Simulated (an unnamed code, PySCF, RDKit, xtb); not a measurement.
# SiHSeClO: from the formula to a structure, part 2 of 2

Task: start from the formula SiHSeClO, draw up candidate structures, narrow them down in stages, and characterise the one that lies lowest at 200 K.

xtb, the unnamed code and PySCF; isolated molecules. The steps go on from the part before.

**13. Frequencies after a tight-binding relaxation (GFN2-xTB)**

The input, start.xyz:

```xyz
5
c673a
Cl    -2.031841     3.274713    -0.138126
O     -1.704300     0.457876     0.740207
Se    -0.581966     0.713705    -2.369760
Si    -1.409690     1.363317    -0.594998
H     -2.099622     0.904110     1.502333
```

Command:

```
$ xtb start.xyz --gfn 2 --ohess tight
```

What it wrote (excerpt; [...] marks lines left out):

```text
* xtb version 6.7.1
[...]
          :  # basis functions                  35          :
[...]
          :  # electrons                        24          :
[...]
          :  Hamiltonian                  GFN2-xTB          :
[...]
          :  net charge                          0          :
          :  unpaired electrons                  0          :
[...]
   *** convergence criteria satisfied after 17 iterations ***
[...]
   *** GEOMETRY OPTIMIZATION CONVERGED AFTER 10 ITERATIONS ***
[...]
   *** convergence criteria satisfied after 3 iterations ***
[...]
         ::                     SUMMARY                     ::
         :::::::::::::::::::::::::::::::::::::::::::::::::::::
         :: total energy             -14.154066487632 Eh    ::
         :: gradient norm              0.000054192347 Eh/a0 ::
         :: HOMO-LUMO gap              3.407563174215 eV    ::
         ::.................................................::
         :: SCC energy               -14.216218473746 Eh    ::
         :: -> isotropic ES            0.039413984714 Eh    ::
         :: -> anisotropic ES         -0.005148749050 Eh    ::
         :: -> anisotropic XC         -0.012861220472 Eh    ::
         :: -> dispersion             -0.004181355404 Eh    ::
         :: repulsion energy           0.062151986114 Eh    ::
         :: add. restraining           0.000000000000 Eh    ::
         :: total charge              -0.000000000000 e     ::
         :::::::::::::::::::::::::::::::::::::::::::::::::::::
[...]
        12        2.0000           -0.3774671             -10.2714 (HOMO)
        13                         -0.2522406              -6.8638 (LUMO)
[...]
     #   Z          covCN         q      C6AA      α(0)
     1  17          0.805    -0.233   106.428    15.782
     2   8          1.576    -0.411    21.106     6.199
     3  34          0.887    -0.206   233.370    26.773
     4  14          2.463     0.522   174.839    28.918
     5   1          0.808     0.328     0.642     1.259
[...]
          | TOTAL ENERGY              -14.154066487733 Eh   |
          | TOTAL ENTHALPY            -14.131037895878 Eh   |
          | TOTAL FREE ENERGY         -14.168581490644 Eh   |
          | GRADIENT NORM               0.000053312353 Eh/α |
[...]
```

**14. Electronic excitations (TD-B3LYP/def2-SVPD)**

An in-house driver calls PySCF's response routines at TD-B3LYP/def2-SVPD; it has no typed input.

What it wrote:

```text
coarse grid: 27712 points
cycle   1  E = -3226.5534927576  dE = -3.466e-01  |g| = 7.474e-01  |ddm| = 3.023e+00
cycle   2  E = -3226.2366434463  dE =  3.168e-01  |g| = 1.396e+00  |ddm| = 2.409e+00
cycle   3  E = -3226.6772060930  dE = -4.406e-01  |g| = 1.206e-01  |ddm| = 1.672e+00
cycle   4  E = -3226.6803306859  dE = -3.125e-03  |g| = 3.517e-02  |ddm| = 2.158e-01
cycle   5  E = -3226.6806378027  dE = -3.071e-04  |g| = 1.071e-02  |ddm| = 6.134e-02
cycle   6  E = -3226.6806750141  dE = -3.721e-05  |g| = 4.023e-03  |ddm| = 2.130e-02
cycle   7  E = -3226.6806793033  dE = -4.289e-06  |g| = 1.406e-03  |ddm| = 7.032e-03
final grid: 53328 points
cycle   8  E = -3226.6806111630  dE =  1.383e-06  |g| = 2.774e-03  |ddm| = 4.862e-03
cycle   9  E = -3226.6806053790  dE =  5.784e-06  |g| = 5.509e-03  |ddm| = 9.245e-03
cycle  10  E = -3226.6806130868  dE = -7.708e-06  |g| = 2.541e-04  |ddm| = 6.273e-03
cycle  11  E = -3226.6806131079  dE = -2.107e-08  |g| = 2.725e-05  |ddm| = 3.780e-04
cycle  12  E = -3226.6806131080  dE = -1.305e-10  |g| = 9.483e-06  |ddm| = 3.720e-05
converged SCF energy = -3226.6806131080

Static polarisability (au): isotropic 74.060, principal 55.539 67.862 98.779

Singlet excitations
state   eV       nm        f      main configurations
  1   3.8287    323.8   0.00001   H->L 0.96
  2   4.0112    309.1   0.01599   H->L+1 0.95
  3   4.4103    281.1   0.01844   H-1->L+1 0.95
  4   4.8921    253.4   0.07191   H-1->L 0.82
  5   6.0955    203.4   0.04083   H->L+2 0.88
  6   6.2375    198.8   0.00053   H-1->L+2 0.96
  7   6.6605    186.1   0.00109   H-2->L 0.93
  8   6.8253    181.7   0.02808   H-2->L+1 0.60, H->L+3 0.29

Triplet excitations (Tamm-Dancoff, eV): 3.5757 3.5864 3.6607
```

The roots found:

```tsv
excited state	energy (eV)	strength
1	3.829	0.0000
2	4.011	0.0160
3	4.410	0.0184
4	4.892	0.0719
5	6.096	0.0408
6	6.237	0.0005
7	6.660	0.0011
8	6.825	0.0281
```

**15. NMR shieldings (GIAO PBE0/pcSseg-1)**

An in-house driver calls PySCF's response routines at GIAO PBE0/pcSseg-1; it has no typed input.

What it wrote:

```text
coarse grid: 27712 points
cycle   1  E = -3226.1388567982  dE = -4.619e-01  |g| = 9.481e-01  |ddm| = 2.488e+00
cycle   2  E = -3225.9612239646  dE =  1.776e-01  |g| = 1.204e+00  |ddm| = 1.497e+00
cycle   3  E = -3226.2446583952  dE = -2.834e-01  |g| = 2.736e-01  |ddm| = 1.133e+00
cycle   4  E = -3226.2574712761  dE = -1.281e-02  |g| = 4.722e-02  |ddm| = 2.094e-01
cycle   5  E = -3226.2576899355  dE = -2.187e-04  |g| = 1.291e-02  |ddm| = 5.264e-02
cycle   6  E = -3226.2577318244  dE = -4.189e-05  |g| = 4.507e-03  |ddm| = 2.347e-02
cycle   7  E = -3226.2577379483  dE = -6.124e-06  |g| = 1.983e-03  |ddm| = 8.070e-03
final grid: 53328 points
cycle   8  E = -3226.2577056470  dE =  2.002e-06  |g| = 3.408e-03  |ddm| = 5.422e-03
cycle   9  E = -3226.2576986233  dE =  7.024e-06  |g| = 6.175e-03  |ddm| = 1.012e-02
cycle  10  E = -3226.2577086910  dE = -1.007e-05  |g| = 3.419e-04  |ddm| = 6.714e-03
cycle  11  E = -3226.2577087185  dE = -2.741e-08  |g| = 2.420e-05  |ddm| = 3.931e-04
cycle  12  E = -3226.2577087186  dE = -1.423e-10  |g| = 8.253e-06  |ddm| = 2.596e-05
converged SCF energy = -3226.2577087186

GIAO shielding tensors (ppm)
atom      isotropic    diamagn.    paramagn.     s11        s22        s33       span
  0 Cl     729.774    1146.397    -416.623    564.073    605.697   1019.552    455.479
  1 O      188.648     389.336    -200.687    120.210    174.307    271.427    151.217
  2 Se    2005.468    3001.783    -996.315   1626.229   2093.978   2296.196    669.967
  3 Si     287.185     879.132    -591.947     31.560    245.667    584.328    552.768
  4 H       27.258      29.325      -2.067     20.166     23.056     38.554     18.388
```

Isotropic shieldings, averaged over atoms that the bond graph makes equivalent (absolute, not shifts; non-relativistic, which misses 10 ppm and more beside bromine and heavier atoms):

```tsv
atoms	shielding (ppm)
Cl1	729.8
O2	188.6
Se3	2005.5
Si4	287.2
H5	27.26
```

**16. The cation at the same geometry (PBE0/def2-TZVPD)**

The input, input.yaml:

```yaml
basis:
  gaussian:
    orbitals: def2-TZVPD
crystal:
  periodic: [false, false, false]
  atoms:
    - {symbol: Cl, position_ang: [-2.031841, 3.274713, -0.138126]}
    - {symbol: O, position_ang: [-1.704300, 0.457876, 0.740207]}
    - {symbol: Se, position_ang: [-0.581966, 0.713705, -2.369760]}
    - {symbol: Si, position_ang: [-1.409690, 1.363317, -0.594998]}
    - {symbol: H, position_ang: [-2.099622, 0.904110, 1.502333]}
total_charge: 1
magnetization:
  spin_polarized: true
  initial_magnetization: 1
hamiltonian:
  xc: {name: PBE0}
```

Command:

```
$ dft run input.yaml --threads 2 --pin off --max-ram 4350MiB --events-out events.jsonl --progress --plain --runs-dir runs
```

What it wrote:

```text
Warning: RAYON_NUM_THREADS=2 ignored (pool sized by the plan → 2); use --threads N
[... 2 set-up lines as earlier in the session ...]
  parameter a = 0.25
  parameter kappa = 0.804
  parameter beta = 0.06672455060314922
  exchange = (1 - a)*pbe_x(kappa = kappa, mu = beta*pi^2/3) + a*exact_x
  correlation = pbe_c(beta = beta)
1292 factors; their error is unknown
mean field evaluation 1: about -87780.7050 eV, gradient 5.5e1 eV
mean field evaluation 2: about -87695.6552 eV, gradient 1.3e2 eV
mean field evaluation 4: about -87790.9551 eV, gradient 7.9e0 eV
mean field evaluation 8: about -87791.1622 eV, gradient 1.8e-1 eV
mean field evaluation 16: about -87791.4877 eV, gradient 1.1e-3 eV
mean field evaluation 32: about -87791.4877 eV, gradient 1.9e-5 eV
mean field -87791.48774426 eV, -3226.2776673940 hartree, gradient 1.9e-5 eV, S^2 0.754428; 2 other end points of the search recorded, 0 dependent functions left out
reference -87791.48778539 eV, -3226.2776689054 hartree; 37, 36 occupied and 158, 159 virtual orbitals, 1292 factors
Total energy: -87791.48778539 eV, -3226.2776689054 hartree
```

Run time: 29 s. Hardware: 2 threads of Arm Neoverse V1, shared host; peak memory 1.1 GiB.

Difference from the parent: 9.31 eV.

**17. The anion at the same geometry (PBE0/def2-TZVPD)**

Changes to input.yaml since step 16:

```diff
@@ -11,3 +11,3 @@
     - {symbol: H, position_ang: [-2.099622, 0.904110, 1.502333]}
-total_charge: 1
+total_charge: -1
 magnetization:
@@ -17 +17,3 @@
   xc: {name: PBE0}
+scf:
+  lower_state_search: off
```

Command:

```
$ dft run input.yaml --threads 2 --pin off --max-ram 4350MiB --events-out events.jsonl --progress --plain --runs-dir runs
```

What it wrote (excerpt; [...] marks lines left out):

```text
Warning: RAYON_NUM_THREADS=2 ignored (pool sized by the plan → 2); use --threads N
[... 2 set-up lines as earlier in the session ...]
[...]
1292 factors; their error is unknown
[...]
mean field -87801.06411621 eV, -3226.6295925719 hartree, gradient 1.5e-6 eV, S^2 0.756740; 0 other end points of the search recorded, 0 dependent functions left out
reference -87801.06414609 eV, -3226.6295936699 hartree; 38, 37 occupied and 157, 158 virtual orbitals, 1292 factors
Total energy: -87801.06414609 eV, -3226.6295936699 hartree
Checks for a lower state left out: stability, starts, cluster_reference, orbital_swaps, neighbouring_geometries, increment
```

Wall time 9.6 s (2 threads of Arm Neoverse V1, shared host); peak memory 0.69 GiB.

Parent less the species with the added electron: 0.26 eV.

**18. The triplet at the same geometry (PBE0/def2-TZVPD)**

Changes to input.yaml since step 17:

```diff
@@ -1,4 +1 @@
-basis:
-  gaussian:
-    orbitals: def2-TZVPD
 crystal:
@@ -11,9 +8,9 @@
     - {symbol: H, position_ang: [-2.099622, 0.904110, 1.502333]}
-total_charge: -1
+basis:
+  gaussian:
+    orbitals: def2-TZVPD
 magnetization:
   spin_polarized: true
-  initial_magnetization: 1
+  initial_magnetization: 2
 hamiltonian:
-  xc: {name: PBE0}
-scf:
-  lower_state_search: off
+  xc: pbe0
```

Command:

```
$ dft run input.yaml --threads 2 --pin off --max-ram 4350MiB --events-out events.jsonl --progress --plain --runs-dir runs
```

What it wrote (excerpt; [...] marks lines left out):

```text
Warning: RAYON_NUM_THREADS=2 ignored (pool sized by the plan → 2); use --threads N
[... 7 set-up lines as earlier in the session ...]
1292 factors; their error is unknown
mean field evaluation 1: about -87791.3147 eV, gradient 3.9e1 eV
mean field evaluation 2: about -87753.3042 eV, gradient 9.2e1 eV
mean field evaluation 4: about -87796.4979 eV, gradient 6.1e0 eV
mean field evaluation 8: about -87796.6312 eV, gradient 6.9e-2 eV
mean field evaluation 16: about -87796.9573 eV, gradient 5.0e-3 eV
mean field evaluation 32: about -87796.9748 eV, gradient 2.6e0 eV
mean field evaluation 64: about -87796.8780 eV, gradient 3.1e-1 eV
mean field -87797.11784783 eV, -3226.4845698840 hartree, gradient 2.3e-6 eV, S^2 2.010432; 9 other end points of the search recorded, 0 dependent functions left out
reference -87797.11789797 eV, -3226.4845717264 hartree; 38, 36 occupied and 157, 159 virtual orbitals, 1292 factors
Total energy: -87797.11789797 eV, -3226.4845717264 hartree
```

It took 95 s on 2 threads of Arm Neoverse V1, shared host; peak memory 1.2 GiB.

It lies 3.68 eV above the singlet.

**19. Stability of the closed-shell solution (PBE0/def2-SVP)**

The input, run.py:

```python
# O[Si](Cl)=[Se]
from pyscf import gto, dft

molecule = gto.Mole()
molecule.atom = [
    ('Cl', (-2.031841, 3.274713, -0.138126)),
    ('O', (-1.704300, 0.457876, 0.740207)),
    ('Se', (-0.581966, 0.713705, -2.369760)),
    ('Si', (-1.409690, 1.363317, -0.594998)),
    ('H', (-2.099622, 0.904110, 1.502333)),
]
molecule.verbose = 3
molecule.spin = 0
molecule.basis = 'def2-svp'
molecule.max_memory = 3100
molecule.charge = 0
molecule.build()

calc0 = dft.RKS(molecule, xc='pbe0')
calc0 = calc0.density_fit(auxbasis='def2-universal-jkfit')
calc0.grids.level = 3
calc0.max_cycle = 100
calc0.kernel()
if not calc0.converged:
    calc0 = calc0.newton().run(calc0.mo_coeff, calc0.mo_occ)

energy = calc0.e_tot
print(f'total energy: {energy:.8f} hartree')
mo_i, mo_e, stable_i, stable_e = calc0.stability(internal=True, external=True, return_status=True)
print('stable: internal', stable_i, 'external', stable_e)
```

Command:

```
$ OMP_NUM_THREADS=2 python run.py
```

What it wrote:

```text
converged SCF energy = -3225.96083681705
total energy: -3225.96083682 hartree
<class 'pyscf.df.df_jk.DFRKS'> wavefunction is stable in the internal stability analysis
<class 'pyscf.df.df_jk.DFRKS'> wavefunction is stable in the real -> complex stability analysis
<class 'pyscf.df.df_jk.DFRKS'> wavefunction is stable in the RHF/RKS -> UHF/UKS stability analysis
stable: internal True external True
```

**20. Summary of results**

This closing draws on all 2 parts.

| quantity | value |
| --- | --- |
| lowest structure found | O[Si](Cl)=[Se], singlet, Cs |
| next finalist | O=[Si](Cl)[SeH], singlet, 16.5 kcal/mol higher in G |
| share at equilibrium, among the finalists | 100.0 % |
| funnel | 39 starts, 26 minima at GFN2-xTB, 7 screening runs, 3 relaxed, 3 ranked |
| harmonic wavenumbers, lowest and highest (r2SCAN-D4/def2-SVP) | 165 and 3839 cm⁻¹ |
| rotational constants, same geometry | 0.1764, 0.04592, 0.03644 cm⁻¹ |
| dipole moment (PBE0/def2-TZVPD) | 3.01 D |
| HOMO energy (PBE0/def2-TZVPD) | -7.20 eV |
| LUMO energy (PBE0/def2-TZVPD) | -1.70 eV |
| HOMO–LUMO gap (PBE0/def2-TZVPD) | 5.50 eV |
| lowest excitation (TD-B3LYP/def2-SVPD) | 3.83 eV (f = 0.000) |
| strongest of the states computed, same level | 4.89 eV (f = 0.072) |
| lowest triplet excitation, same level, Tamm-Dancoff | 3.58 eV |
| vertical ionisation energy | 9.31 eV |
| vertical electron affinity | 0.26 eV |
| vertical triplet less singlet | +3.68 eV |

In words: The lowest structure found is `O[Si](Cl)=[Se]`. Among the finalists first place is clear (16.5 kcal/mol); structures outside the list aren't covered. GFN2-xTB, HF/STO-3G, r2SCAN-D4/def2-SVP, r2SCAN-D4/def2-SVP, relaxed, HF/def2-TZVP and MP2/def2-TZVP already put its bonding pattern lowest among the structures in one piece. The search is not exhaustive (a finite list of starts, one conformer a finalist), so a lower isomer can't be ruled out.
